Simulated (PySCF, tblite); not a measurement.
# C₂H₇BBrCaOSi+, a complex of two parts as drawn: infrared bands, NMR shifts and interaction energy, part 2 of 4

tblite 0.8.0 and PySCF 2.14.0. Atoms count from 0, parts from 1. Earlier steps stand in the parts before.

## Step 5: Nuclear shieldings: PBE0/pcSseg-1

The job: settings as JSON, then the geometry in Å.

```
{"job": {"kind": "nmr", "xc": "PBE0", "basis": "pcSseg-1"}, "charge": 1, "multiplicity": 1, "parts": [{"atoms": "0-10", "charge": 0, "multiplicity": 1}, {"atoms": "11-13", "charge": 1, "multiplicity": 1}]}
C      1.762326     1.081054    -1.395709
C      1.119378    -0.090651    -1.189630
Si    -0.404006    -0.344966    -0.047118
B      0.157621    -0.821010     1.872658
Br     1.130300     1.151492     2.552450
H      2.568380     1.184059    -2.134224
H      1.457454     2.002969    -0.881630
H      1.447236    -0.946655    -1.804549
H     -1.161562     0.935368    -0.040983
H     -1.161166    -1.465283    -0.675453
H     -0.761572    -0.941743     2.640875
Ca     2.625980    -0.385610     0.971795
O      1.247093    -1.785627     2.002403
H      1.214080    -2.275461     2.835104
```

With the program's defaults for keys left out, this is: GIAO PBE0/pcSseg-1 NMR shielding, non-relativistic, gas phase.

What it wrote:

```text
coarse grid: 59104 points
cycle   1  E = -3720.3628489971  dE = -3.894e-01  |g| = 9.320e-01  |ddm| = 3.921e+00
cycle   2  E = -3720.2678862582  dE =  9.496e-02  |g| = 1.033e+00  |ddm| = 1.063e+00
cycle   3  E = -3720.4412482814  dE = -1.734e-01  |g| = 2.802e-01  |ddm| = 8.000e-01
cycle   4  E = -3720.4550009943  dE = -1.375e-02  |g| = 4.287e-02  |ddm| = 2.111e-01
cycle   5  E = -3720.4553554068  dE = -3.544e-04  |g| = 2.348e-02  |ddm| = 7.151e-02
cycle   6  E = -3720.4554900827  dE = -1.347e-04  |g| = 5.327e-03  |ddm| = 2.561e-02
cycle   7  E = -3720.4554957172  dE = -5.634e-06  |g| = 2.125e-03  |ddm| = 5.594e-03
final grid: 120512 points
cycle   8  E = -3720.4553077601  dE =  1.455e-06  |g| = 3.345e-03  |ddm| = 5.794e-03
cycle   9  E = -3720.4553024267  dE =  5.333e-06  |g| = 5.629e-03  |ddm| = 6.986e-03
cycle  10  E = -3720.4553105493  dE = -8.123e-06  |g| = 3.722e-04  |ddm| = 4.402e-03
cycle  11  E = -3720.4553105803  dE = -3.098e-08  |g| = 4.016e-05  |ddm| = 3.817e-04
cycle  12  E = -3720.4553105806  dE = -3.502e-10  |g| = 1.202e-05  |ddm| = 4.500e-05
converged SCF energy = -3720.4553105806

GIAO shielding tensors (ppm)
atom      isotropic    diamagn.    paramagn.     s11        s22        s33       span
  0 C       20.748     251.896    -231.148   -107.715      9.215    160.744    268.459
  1 C       23.507     258.162    -234.655   -106.086     -4.764    181.370    287.457
  2 Si     413.471     878.597    -465.126    402.769    410.546    427.096     24.327
  3 B       88.490     196.005    -107.515     70.663     81.446    113.360     42.696
  4 Br    2160.745    3125.182    -964.437   1465.080   2197.137   2820.017   1354.937
  5 H       23.662      26.661      -2.999     20.048     23.748     27.190      7.142
  6 H       23.587      28.620      -5.032     18.739     22.744     29.278     10.539
  7 H       23.633      29.084      -5.452     19.660     25.402     25.835      6.175
  8 H       26.602      27.353      -0.751     23.405     24.568     31.834      8.429
  9 H       26.441      27.427      -0.986     22.921     23.967     32.435      9.514
 10 H       25.226      28.709      -3.483     23.100     24.109     28.470      5.370
 11 Ca    1133.493    1418.972    -285.479   1076.259   1119.968   1204.251    127.993
 12 O      242.447     389.450    -147.003    185.828    201.839    339.674    153.846
 13 H       26.757      28.835      -2.078     18.837     22.551     38.884     20.047

== part 1 alone, relaxed ==
coarse grid: 44120 points
cycle   1  E = -2967.4185670596  dE = -9.945e-01  |g| = 7.290e-01  |ddm| = 3.012e+00
cycle   2  E = -2967.4195127498  dE = -9.457e-04  |g| = 4.381e-01  |ddm| = 5.285e-01
cycle   3  E = -2967.4426189401  dE = -2.311e-02  |g| = 1.378e-01  |ddm| = 4.133e-01
cycle   4  E = -2967.4470501042  dE = -4.431e-03  |g| = 4.815e-02  |ddm| = 1.475e-01
cycle   5  E = -2967.4475566389  dE = -5.065e-04  |g| = 1.232e-02  |ddm| = 4.086e-02
cycle   6  E = -2967.4475974294  dE = -4.079e-05  |g| = 1.771e-03  |ddm| = 1.081e-02
cycle   7  E = -2967.4475979668  dE = -5.373e-07  |g| = 5.262e-04  |ddm| = 2.254e-03
final grid: 90856 points
cycle   8  E = -2967.4475976664  dE =  7.613e-09  |g| = 6.956e-04  |ddm| = 1.884e-03
cycle   9  E = -2967.4475975898  dE =  7.658e-08  |g| = 9.341e-04  |ddm| = 1.764e-03
cycle  10  E = -2967.4475977550  dE = -1.651e-07  |g| = 7.539e-05  |ddm| = 9.748e-04
cycle  11  E = -2967.4475977564  dE = -1.470e-09  |g| = 1.599e-05  |ddm| = 7.244e-05
cycle  12  E = -2967.4475977565  dE = -6.003e-11  |g| = 5.777e-06  |ddm| = 1.948e-05
converged SCF energy = -2967.4475977565

GIAO shielding tensors (ppm)
atom      isotropic    diamagn.    paramagn.     s11        s22        s33       span
  0 C       37.160     254.664    -217.503    -87.893     42.739    156.634    244.527
  1 C       47.173     259.735    -212.562    -70.170     36.607    175.083    245.253
  2 Si     420.911     879.954    -459.043    405.847    410.991    445.896     40.050
  3 B       -9.351     196.119    -205.470   -116.760    -30.943    119.652    236.412
  4 Br    1652.327    3124.775   -1472.448    690.396   1337.674   2928.912   2238.517
  5 H       24.962      28.579      -3.616     22.345     24.196     28.346      6.002
  6 H       25.458      32.023      -6.565     22.661     24.555     29.158      6.497
  7 H       24.935      29.710      -4.774     23.598     24.562     26.645      3.047
  8 H       26.839      28.178      -1.339     24.372     24.648     31.497      7.126
  9 H       27.017      28.056      -1.039     23.956     26.282     30.813      6.857
 10 H       21.691      28.402      -6.710     15.880     23.535     25.659      9.779

== part 2 alone, relaxed ==
coarse grid: 4136 points
cycle   1  E = -752.7177898359  dE =  2.858e-01  |g| = 9.514e-01  |ddm| = 2.564e+00
cycle   2  E = -751.0479860978  dE =  1.670e+00  |g| = 2.910e+00  |ddm| = 1.766e+00
cycle   3  E = -752.8867813059  dE = -1.839e+00  |g| = 2.196e-01  |ddm| = 1.447e+00
cycle   4  E = -752.8961198789  dE = -9.339e-03  |g| = 6.229e-02  |ddm| = 2.045e-01
cycle   5  E = -752.8967808427  dE = -6.610e-04  |g| = 1.329e-02  |ddm| = 3.307e-02
cycle   6  E = -752.8968195005  dE = -3.866e-05  |g| = 2.232e-03  |ddm| = 7.231e-03
cycle   7  E = -752.8968203151  dE = -8.146e-07  |g| = 5.260e-04  |ddm| = 1.066e-03
final grid: 29656 points
cycle   8  E = -752.9035825608  dE = -1.158e-05  |g| = 6.344e-03  |ddm| = 7.561e-03
cycle   9  E = -752.9035631715  dE =  1.939e-05  |g| = 1.197e-02  |ddm| = 8.322e-03
cycle  10  E = -752.9035895025  dE = -2.633e-05  |g| = 5.353e-04  |ddm| = 5.708e-03
cycle  11  E = -752.9035895456  dE = -4.311e-08  |g| = 5.310e-05  |ddm| = 3.105e-04
cycle  12  E = -752.9035895462  dE = -6.045e-10  |g| = 1.617e-05  |ddm| = 5.195e-05
converged SCF energy = -752.9035895462

GIAO shielding tensors (ppm)
atom      isotropic    diamagn.    paramagn.     s11        s22        s33       span
  0 Ca    1255.725    1416.353    -160.628   1172.842   1172.845   1421.489    248.647
  1 O      108.739     393.907    -285.168    -45.450    -45.446    417.114    462.564
  2 H       29.887      29.614       0.273     21.759     21.760     46.142     24.383
```

It took 60 s on 1 thread of Intel Xeon Platinum 8375C at 2.90GHz, shared host; peak memory 1.1 GiB.

The references, computed at this level on geometries of the same kind, shield at (ppm): ¹H TMS 31.27, ¹³C TMS 184.4, ²⁹Si TMS 352.0, ¹⁷O H2O 334.6, ¹¹B BF3·OEt2 100.7, ⁷⁹Br HBr 2584. Their shielding less the atom's gives the shift. The references are single molecules in the gas phase, so shifts against H2O, NH3, PH3, H3PO4 or CFCl3 are not on the usual liquid scales and can be off by tens of ppm.

| atoms | environment | σ (ppm) | δ (ppm) |
| --- | --- | --- | --- |
| C0 |  | 20.7 | 163.7 |
| C1 | carbon bonded to C, Ca, Si, H | 23.5 | 160.9 |
| H6 |  | 23.59 | 7.68 |
| H7 | hydrogen on a carbon bonded to C, Ca, Si | 23.63 | 7.63 |
| H5 |  | 23.66 | 7.60 |
| H10 |  | 25.23 | 6.04 |
| H9 |  | 26.44 | 4.83 |
| H8 |  | 26.60 | 4.66 |
| H13 | hydrogen on an oxygen bonded to B, Ca | 26.76 | 4.51 |
| Si2 |  | 413.5 | -61.5 |
| B3 |  | 88.5 | 12.2 |
| Br4 | bromine bonded to B, Ca | 2161 | 424 |
| Ca11 |  | 1133 | – |
| O12 | oxygen bonded to B, Ca, H | 242.4 | 92.1 |

The run also stored atomic charges by several schemes (e):

| atoms | Mulliken | IAO | Hirshfeld | ESP fit |
| --- | --- | --- | --- | --- |
| C0 | -0.14 | -0.30 | -0.04 | -0.17 |
| C1 | -0.64 | -0.50 | -0.12 | -0.19 |
| Si2 | 0.60 | 0.54 | 0.27 | 0.26 |
| B3 | -0.04 | -0.23 | 0.02 | -0.05 |
| Br4 | -0.34 | -0.42 | -0.07 | -0.28 |
| Ca11 | 1.13 | 1.79 | 0.87 | 1.28 |
| O12 | -0.58 | -0.70 | -0.24 | -0.66 |

Mayer bond orders: C0–C1 1.74, C1–Si2 0.73, Si2–B3 0.81, B3–Br4 0.46, Ca11–O12 0.31, C1–Ca11 0.27, B3–Ca11 0.12, B3–O12 0.78, Br4–Ca11 0.61.

Against the parts alone, each relaxed by itself:

| atom | σ alone (ppm) | σ in the cluster | shift on binding (ppm) |
| --- | --- | --- | --- |
| Br4 | 1652.33 | 2160.74 | -508.42 |
| O12 | 108.74 | 242.45 | -133.71 |
| Ca11 | 1255.72 | 1133.49 | +122.23 |
| B3 | -9.35 | 88.49 | -97.84 |
| C1 | 47.17 | 23.51 | +23.67 |
| H10 | 21.69 | 25.23 | -3.53 |
| H13 | 29.89 | 26.76 | +3.13 |
| H6 | 25.46 | 23.59 | +1.87 |
| H7 | 24.94 | 23.63 | +1.30 |

## Step 6: Interaction energy: PBE0-D3(BJ)/def2-SVPD

Same as in step 5 but for these lines:

```diff
@@ -1,2 +1,2 @@
-{"job": {"kind": "nmr", "xc": "PBE0", "basis": "pcSseg-1"}, "charge": 1, "multiplicity": 1, "parts": [{"atoms": "0-10", "charge": 0, "multiplicity": 1}, {"atoms": "11-13", "charge": 1, "multiplicity": 1}]}
+{"job": {"kind": "inter", "xc": "PBE0", "basis": "def2-SVPD", "disp": "d3bj", "pairs": false}, "charge": 1, "multiplicity": 1, "parts": [{"atoms": "0-10", "charge": 0, "multiplicity": 1}, {"atoms": "11-13", "charge": 1, "multiplicity": 1}]}
 C      1.762326     1.081054    -1.395709
```

With the program's defaults for keys left out, this is: PBE0-D3(BJ)/def2-SVPD interaction energy, counterpoise and uncorrected, gas phase.

What it wrote:

```text
part 1, own basis, geometry of the cluster
coarse grid: 44120 points
cycle   1  E = -2967.1610091150  dE = -1.079e+00  |g| = 3.622e-01  |ddm| = 3.891e+00
cycle   2  E = -2966.9898994540  dE =  1.711e-01  |g| = 7.805e-01  |ddm| = 1.585e+00
cycle   3  E = -2967.2060409243  dE = -2.161e-01  |g| = 1.357e-01  |ddm| = 1.095e+00
cycle   4  E = -2967.2103635819  dE = -4.323e-03  |g| = 4.464e-02  |ddm| = 2.243e-01
cycle   5  E = -2967.2108631847  dE = -4.996e-04  |g| = 2.008e-02  |ddm| = 7.244e-02
cycle   6  E = -2967.2109685436  dE = -1.054e-04  |g| = 3.111e-03  |ddm| = 2.465e-02
cycle   7  E = -2967.2109716545  dE = -3.111e-06  |g| = 7.689e-04  |ddm| = 5.995e-03
final grid: 90856 points
cycle   8  E = -2967.2109574712  dE = -1.166e-07  |g| = 8.114e-04  |ddm| = 6.560e-03
cycle   9  E = -2967.2109573948  dE =  7.633e-08  |g| = 9.729e-04  |ddm| = 2.663e-03
cycle  10  E = -2967.2109576628  dE = -2.680e-07  |g| = 1.798e-04  |ddm| = 1.363e-03
cycle  11  E = -2967.2109576716  dE = -8.788e-09  |g| = 2.168e-05  |ddm| = 2.255e-04
cycle  12  E = -2967.2109576718  dE = -2.037e-10  |g| = 1.208e-05  |ddm| = 5.268e-05
converged SCF energy = -2967.2109576718

part 2, own basis, geometry of the cluster
coarse grid: 4136 points
cycle   1  E = -752.6368952770  dE =  2.154e-01  |g| = 8.706e-01  |ddm| = 2.544e+00
cycle   2  E = -747.9529409808  dE =  4.684e+00  |g| = 3.292e+00  |ddm| = 3.977e+00
cycle   3  E = -752.7955008908  dE = -4.843e+00  |g| = 1.778e-01  |ddm| = 3.867e+00
cycle   4  E = -752.8112827591  dE = -1.578e-02  |g| = 6.813e-02  |ddm| = 4.594e-01
cycle   5  E = -752.8124735182  dE = -1.191e-03  |g| = 2.075e-02  |ddm| = 8.788e-02
cycle   6  E = -752.8125593713  dE = -8.585e-05  |g| = 8.066e-03  |ddm| = 2.000e-02
cycle   7  E = -752.8125733823  dE = -1.401e-05  |g| = 1.955e-03  |ddm| = 5.670e-03
cycle   8  E = -752.8125743205  dE = -9.382e-07  |g| = 9.449e-05  |ddm| = 2.005e-03
final grid: 29656 points
cycle   9  E = -752.8201360635  dE = -3.904e-06  |g| = 4.935e-03  |ddm| = 1.352e-02
cycle  10  E = -752.8201151604  dE =  2.090e-05  |g| = 1.106e-02  |ddm| = 1.297e-02
cycle  11  E = -752.8201411496  dE = -2.599e-05  |g| = 1.789e-04  |ddm| = 9.341e-03
cycle  12  E = -752.8201411567  dE = -7.135e-09  |g| = 2.994e-05  |ddm| = 2.748e-04
cycle  13  E = -752.8201411570  dE = -2.489e-10  |g| = 7.075e-06  |ddm| = 4.511e-05
converged SCF energy = -752.8201411570

part 1, own basis, relaxed alone
coarse grid: 44120 points
cycle   1  E = -2967.2570838336  dE = -8.843e-01  |g| = 2.747e-01  |ddm| = 4.169e+00
cycle   2  E = -2967.2534546362  dE =  3.629e-03  |g| = 2.859e-01  |ddm| = 7.878e-01
cycle   3  E = -2967.2766828989  dE = -2.323e-02  |g| = 5.125e-02  |ddm| = 4.271e-01
cycle   4  E = -2967.2772211926  dE = -5.383e-04  |g| = 2.579e-02  |ddm| = 8.472e-02
cycle   5  E = -2967.2773878658  dE = -1.667e-04  |g| = 6.784e-03  |ddm| = 3.791e-02
cycle   6  E = -2967.2773993370  dE = -1.147e-05  |g| = 1.565e-03  |ddm| = 1.027e-02
cycle   7  E = -2967.2774000026  dE = -6.655e-07  |g| = 3.846e-04  |ddm| = 2.709e-03
final grid: 90856 points
cycle   8  E = -2967.2774027682  dE =  9.507e-09  |g| = 5.617e-04  |ddm| = 5.314e-03
cycle   9  E = -2967.2774026506  dE =  1.176e-07  |g| = 8.436e-04  |ddm| = 2.146e-03
cycle  10  E = -2967.2774028710  dE = -2.204e-07  |g| = 4.815e-05  |ddm| = 1.195e-03
cycle  11  E = -2967.2774028717  dE = -6.316e-10  |g| = 1.286e-05  |ddm| = 7.739e-05
converged SCF energy = -2967.2774028717

part 2, own basis, relaxed alone
coarse grid: 4136 points
cycle   1  E = -752.6717351441  dE =  2.852e-01  |g| = 8.984e-01  |ddm| = 2.322e+00
cycle   2  E = -751.3492977976  dE =  1.322e+00  |g| = 2.568e+00  |ddm| = 2.429e+00
cycle   3  E = -752.8366959968  dE = -1.487e+00  |g| = 1.427e-01  |ddm| = 1.911e+00
cycle   4  E = -752.8420468948  dE = -5.351e-03  |g| = 4.732e-02  |ddm| = 3.756e-01
cycle   5  E = -752.8426313856  dE = -5.845e-04  |g| = 6.865e-03  |ddm| = 9.814e-02
cycle   6  E = -752.8426433267  dE = -1.194e-05  |g| = 1.638e-03  |ddm| = 2.046e-02
cycle   7  E = -752.8426438603  dE = -5.337e-07  |g| = 2.217e-04  |ddm| = 1.800e-03
final grid: 29656 points
cycle   8  E = -752.8503374470  dE = -1.215e-05  |g| = 5.337e-03  |ddm| = 1.553e-02
cycle   9  E = -752.8503217358  dE =  1.571e-05  |g| = 1.035e-02  |ddm| = 1.034e-02
cycle  10  E = -752.8503431450  dE = -2.141e-05  |g| = 1.762e-04  |ddm| = 7.073e-03
cycle  11  E = -752.8503431514  dE = -6.410e-09  |g| = 3.752e-05  |ddm| = 3.368e-04
cycle  12  E = -752.8503431518  dE = -3.708e-10  |g| = 7.139e-06  |ddm| = 5.079e-05
converged SCF energy = -752.8503431518

cluster
final grid: 120512 points
cycle   1  E = -3720.1864102568  dE = -2.700e-01  |g| = 4.176e-01  |ddm| = 3.701e+00
cycle   2  E = -3720.1758300792  dE =  1.058e-02  |g| = 4.840e-01  |ddm| = 2.116e+00
cycle   3  E = -3720.2374119955  dE = -6.158e-02  |g| = 5.877e-02  |ddm| = 1.015e+00
cycle   4  E = -3720.2381012840  dE = -6.893e-04  |g| = 2.842e-02  |ddm| = 1.238e-01
cycle   5  E = -3720.2383017646  dE = -2.005e-04  |g| = 8.171e-03  |ddm| = 4.947e-02
cycle   6  E = -3720.2383182188  dE = -1.645e-05  |g| = 3.104e-03  |ddm| = 1.483e-02
cycle   7  E = -3720.2383203180  dE = -2.099e-06  |g| = 6.786e-04  |ddm| = 6.061e-03
cycle   8  E = -3720.2383204311  dE = -1.132e-07  |g| = 2.371e-04  |ddm| = 1.520e-03
cycle   9  E = -3720.2383204433  dE = -1.218e-08  |g| = 4.216e-05  |ddm| = 4.947e-04
cycle  10  E = -3720.2383204438  dE = -5.020e-10  |g| = 1.786e-05  |ddm| = 1.247e-04
converged SCF energy = -3720.2383204438

part 1 in the basis of the cluster
final grid: 120512 points
cycle   1  E = -2967.2129446553  dE = -1.957e-03  |g| = 3.313e-03  |ddm| = 1.460e+00
cycle   2  E = -2967.2129488828  dE = -4.227e-06  |g| = 1.619e-03  |ddm| = 6.769e-02
cycle   3  E = -2967.2129489621  dE = -7.929e-08  |g| = 1.449e-03  |ddm| = 7.657e-03
cycle   4  E = -2967.2129496497  dE = -6.877e-07  |g| = 3.780e-04  |ddm| = 2.729e-03
cycle   5  E = -2967.2129497002  dE = -5.051e-08  |g| = 7.872e-05  |ddm| = 8.048e-04
cycle   6  E = -2967.2129497017  dE = -1.427e-09  |g| = 2.606e-05  |ddm| = 1.651e-04
cycle   7  E = -2967.2129497019  dE = -2.105e-10  |g| = 1.091e-05  |ddm| = 5.208e-05
converged SCF energy = -2967.2129497019

part 2 in the basis of the cluster
final grid: 120512 points
cycle   1  E = -752.8232937210  dE = -3.165e-03  |g| = 4.596e-03  |ddm| = 1.251e+00
cycle   2  E = -752.8232929417  dE =  7.793e-07  |g| = 6.774e-03  |ddm| = 7.639e-02
cycle   3  E = -752.8233024811  dE = -9.539e-06  |g| = 1.765e-03  |ddm| = 1.031e-02
cycle   4  E = -752.8233031052  dE = -6.241e-07  |g| = 2.732e-04  |ddm| = 4.544e-03
cycle   5  E = -752.8233031257  dE = -2.049e-08  |g| = 3.606e-05  |ddm| = 1.001e-03
cycle   6  E = -752.8233031262  dE = -5.153e-10  |g| = 6.589e-06  |ddm| = 1.293e-04
converged SCF energy = -752.8233031262

Interaction energy (kcal/mol)
  counterpoise     -130.221
  uncorrected      -133.444
  dispersion part    -3.421
  deformation        60.679
  binding           -69.542

Decomposition of the uncorrected value (kcal/mol)
  electrostatic    -184.137
  Pauli             256.106
  orbital          -201.991
  dispersion         -3.421

Charge of each part in the cluster: -0.134 1.134
```

Run time: 77 s. Hardware: 1 thread of Intel Xeon Platinum 8375C at 2.90GHz, shared host; peak memory 0.68 GiB.

Contacts at this geometry (a selection, picked against the atoms' radii; other short pairs can be missing):

| atoms | distance (Å) | kind (by distance and angle) | angle (°) |
| --- | --- | --- | --- |
| B3···O12 | 1.46 | bonding distance | – |
| Br4···Ca11 | 2.66 | bonding distance | – |
| C1···Ca11 | 2.65 | bonding distance | – |
| Si2···Ca11 | 3.20 | bonding distance | – |
| C0···Ca11 | 2.92 | inside the van der Waals sum | – |

The decomposition goes in steps from the parts' own densities: electrostatics between them unchanged, then the rise on making their orbitals orthogonal (called Pauli here; it holds the exchange-correlation between the parts too, so it can be small or negative at long range), then orbital relaxation, then the dispersion term. Charges of the parts share the cluster's density out in proportion to the parts' own densities.

The SCF energies in the log hold no dispersion term; the tabulated energies do.

The parts:

| part | SMILES | deformation (kcal/mol) | HOMO alone (eV) | charge in the cluster (e) |
| --- | --- | --- | --- | --- |
| 1 | C=C[SiH2]BBr | 41.72 | -7.69 | -0.134 |
| 2 | [OH][Ca+] | 18.96 | -12.97 | 1.134 |

At this geometry B3 and O12 of different parts are bonded (1.46 Å), so this energy is mostly that of cutting a chemical bond between strained fragments, not an intermolecular interaction.

[end of part 2 of 4]
